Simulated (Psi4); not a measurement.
**CH3Se (SMILES C[Se]) at UHF/aug-cc-pVDZ (sweep point 8)**

Aim: the vertical doublet–quartet gap of CH3Se at UHF/aug-cc-pVDZ (sweep point 8), from 2 runs. Input form: a Python script.

The results are computed with Psi4 1.11.

4 further runs of the same task are left out: 2 for a known fault of the program, 2 set aside as unsound or not needed.

## (1) Starting point

CH3Se: 5 atoms, total charge 0, spin state doublet. SMILES: `C[Se]`. The shape comes from GFN2-xTB, which is rough for such elements, and wasn't checked as a minimum.

Bond lengths: C1–Se2 1.948 Å, C1–H3 1.086 Å, C1–H4 1.087 Å, C1–H5 1.086 Å. Angles: Se2–C1–H3 108.9°, Se2–C1–H4 108.9°, Se2–C1–H5 108.8°, H3–C1–H4 110.1°, H3–C1–H5 110.0°, H4–C1–H5 110.1°.

## (2) The energy at UHF/aug-cc-pVDZ (sweep point 8)

job.py reads:

```python
import psi4

psi4.set_memory('1600 MB')
psi4.set_num_threads(1)
psi4.core.set_output_file('run.log', False)

molecule = psi4.geometry("""
0 2
C     -0.119870    -0.107670     0.077530
Se     1.188810     1.063780    -0.765960
H      0.185840    -1.139970    -0.067820
H     -0.165370     0.122270     1.138470
H     -1.089400     0.061590    -0.382230
units angstrom
symmetry c1
""")

psi4.set_options({
    'basis': 'aug-cc-pVDZ',
    'reference': 'uhf',
    'puream': True,
    'scf_type': 'pk',
    'maxiter': 150,
})

E = psi4.energy("scf", molecule=molecule)
print(f'total energy {E:.8f} hartree = {E * 27.211386:.5f} eV')
```

Started as:

```sh
$ python job.py
```

run.log:

```text
[...]
  Running in c1 symmetry.
[...]
  Nuclear repulsion =   86.489767000142692
[...]
  Multiplicity = 2
[...]
  Nalpha       = 22
  Nbeta        = 21
[...]
    Number of basis functions: 86
[...]
   @UHF iter   1: -2439.16916157610149   -3.20827e+00   9.15736e-03 ADIIS/DIIS
[...]
   @UHF iter  10: -2439.41694359135181   -1.06692e-07   4.48082e-07 DIIS
[...]
   @S^2 Observed:                7.605299935E-01
[...]
    Orbital Energies [Eh]
    ---------------------
    Alpha Occupied:
       1A   -460.889007     2A    -60.685575     3A    -54.291870
       4A    -54.287201     5A    -54.285984     6A    -11.268326
       7A     -8.928787     8A     -6.671113     9A     -6.658513
      10A     -6.650760    11A     -2.648557    12A     -2.647216
      13A     -2.637929    14A     -2.632474    15A     -2.631058
      16A     -1.014479    17A     -0.843520    18A     -0.601538
      19A     -0.592751    20A     -0.465963    21A     -0.404497
      22A     -0.346669
    Alpha Virtual:
      23A      0.035012    24A      0.057208    25A      0.059440
[...]
  @UHF Final Energy: -2439.41694359135181
   => Energetics <=
    Nuclear Repulsion Energy =             86.4897670001426917
    One-Electron Energy =               -3568.2688243776592572
    Two-Electron Energy =                1042.3621137861646275
    Total Energy =                      -2439.4169435913518100
  UHF NO Occupations:
  HONO-2 :   20  A 1.9993193
  HONO-1 :   21  A 1.9958233
[...]
 Multipole Moments:
 ------------------------------------------------------------------------------------
     Multipole            Electronic (a.u.)      Nuclear  (a.u.)        Total (a.u.)
 ------------------------------------------------------------------------------------
 L = 1.  Multiply by 2.5417464519 to convert [e a0] to [Debye]
 Dipole X            :          5.7132827           -6.1583988           -0.4451161
 Dipole Y            :          5.1129130           -5.5107309           -0.3978179
 Dipole Z            :         -3.6811951            3.9679151            0.2867200
 Magnitude           :                                                    0.6622657
[...]
```

On the terminal:

```text
total energy -2439.41694359 hartree = -66379.91607 eV
```

Run time: 6 s. Hardware: 1 thread of INTEL XEON PLATINUM 8581C at 2.30GHz (Emerald Rapids), shared host; peak memory 0.49 GiB.

## (3) The quartet

job.py reads:

```python
import psi4

psi4.set_memory('1600 MB')
psi4.set_num_threads(1)
psi4.set_output_file('output.dat', False)

mol = psi4.geometry("""
0 4
C     -0.119870    -0.107670     0.077530
Se     1.188810     1.063780    -0.765960
H      0.185840    -1.139970    -0.067820
H     -0.165370     0.122270     1.138470
H     -1.089400     0.061590    -0.382230
symmetry c1
""")

psi4.set_options(dict(basis='aug-cc-pVDZ', reference='uhf', puream=True, scf_type='pk', maxiter=150))

result = psi4.energy("scf", molecule=mol)
print('E =', round(result, 9))
```

Started as:

```sh
$ python job.py
```

output.dat:

```text
[...]
  Running in c1 symmetry.
[...]
  Nuclear repulsion =   86.489767000142692
[...]
  Multiplicity = 4
[...]
  Nalpha       = 23
  Nbeta        = 20
[...]
    Number of basis functions: 86
[...]
   @UHF iter   1: -2439.01588770864146   -3.05500e+00   8.91287e-03 ADIIS/DIIS
[...]
   @UHF iter  12: -2439.25900364846302   -4.94979e-08   3.54663e-07 DIIS
[...]
   @S^2 Observed:                3.759886420E+00
[...]
    Orbital Energies [Eh]
    ---------------------
    Alpha Occupied:
       1A   -460.971650     2A    -60.765853     3A    -54.370931
       4A    -54.370931     5A    -54.366425     6A    -11.230582
       7A     -9.012220     8A     -6.748942     9A     -6.748941
      10A     -6.733265    11A     -2.726916    12A     -2.726916
      13A     -2.718355    14A     -2.717441    15A     -2.717441
      16A     -1.070940    17A     -0.903868    18A     -0.601974
      19A     -0.601932    20A     -0.537715    21A     -0.468104
      22A     -0.468066    23A     -0.150903
    Alpha Virtual:
      24A      0.033741    25A      0.054685    26A      0.054705
[...]
  @UHF Final Energy: -2439.25900364846302
   => Energetics <=
    Nuclear Repulsion Energy =             86.4897670001426917
    One-Electron Energy =               -3565.7413372592709493
    Two-Electron Energy =                1039.9925666106651079
    Total Energy =                      -2439.2590036484630218
  UHF NO Occupations:
  HONO-2 :   21  A 1.0000000
  HONO-1 :   22  A 1.0000000
[...]
 Multipole Moments:
 ------------------------------------------------------------------------------------
     Multipole            Electronic (a.u.)      Nuclear  (a.u.)        Total (a.u.)
 ------------------------------------------------------------------------------------
 L = 1.  Multiply by 2.5417464519 to convert [e a0] to [Debye]
 Dipole X            :          6.0526737           -6.1583988           -0.1057252
 Dipole Y            :          5.4155701           -5.5107309           -0.0951608
 Dipole Z            :         -3.8995603            3.9679151            0.0683547
 Magnitude           :                                                    0.1578156
[...]
```

On the terminal:

```text
E = -2439.259003648
```

It took 6 s on 1 thread of INTEL XEON PLATINUM 8581C at 2.30GHz (Emerald Rapids), shared host; peak memory 0.49 GiB.

## (4) Summary of results

At UHF/aug-cc-pVDZ (sweep point 8):

| quantity | value |
| --- | --- |
| doublet: total energy | -2439.41694 Eh |
| doublet: dipole moment | 1.68 D |
| doublet: HOMO energy (highest over α and β) | -8.84 eV |
| doublet: LUMO energy (lowest over α and β) | 0.16 eV |
| doublet: ⟨S²⟩ | 0.761 |
| quartet: total energy | -2439.25900 Eh |
| quartet: dipole moment | 0.40 D |
| quartet: HOMO energy (highest over α and β) | -4.11 eV |
| quartet: LUMO energy (lowest over α and β) | -0.59 eV |
| quartet: ⟨S²⟩ | 3.760 |
| vertical energy of the quartet above the doublet | 4.298 eV |

At this shape the quartet lies 4.30 eV (415 kJ/mol) above the doublet.
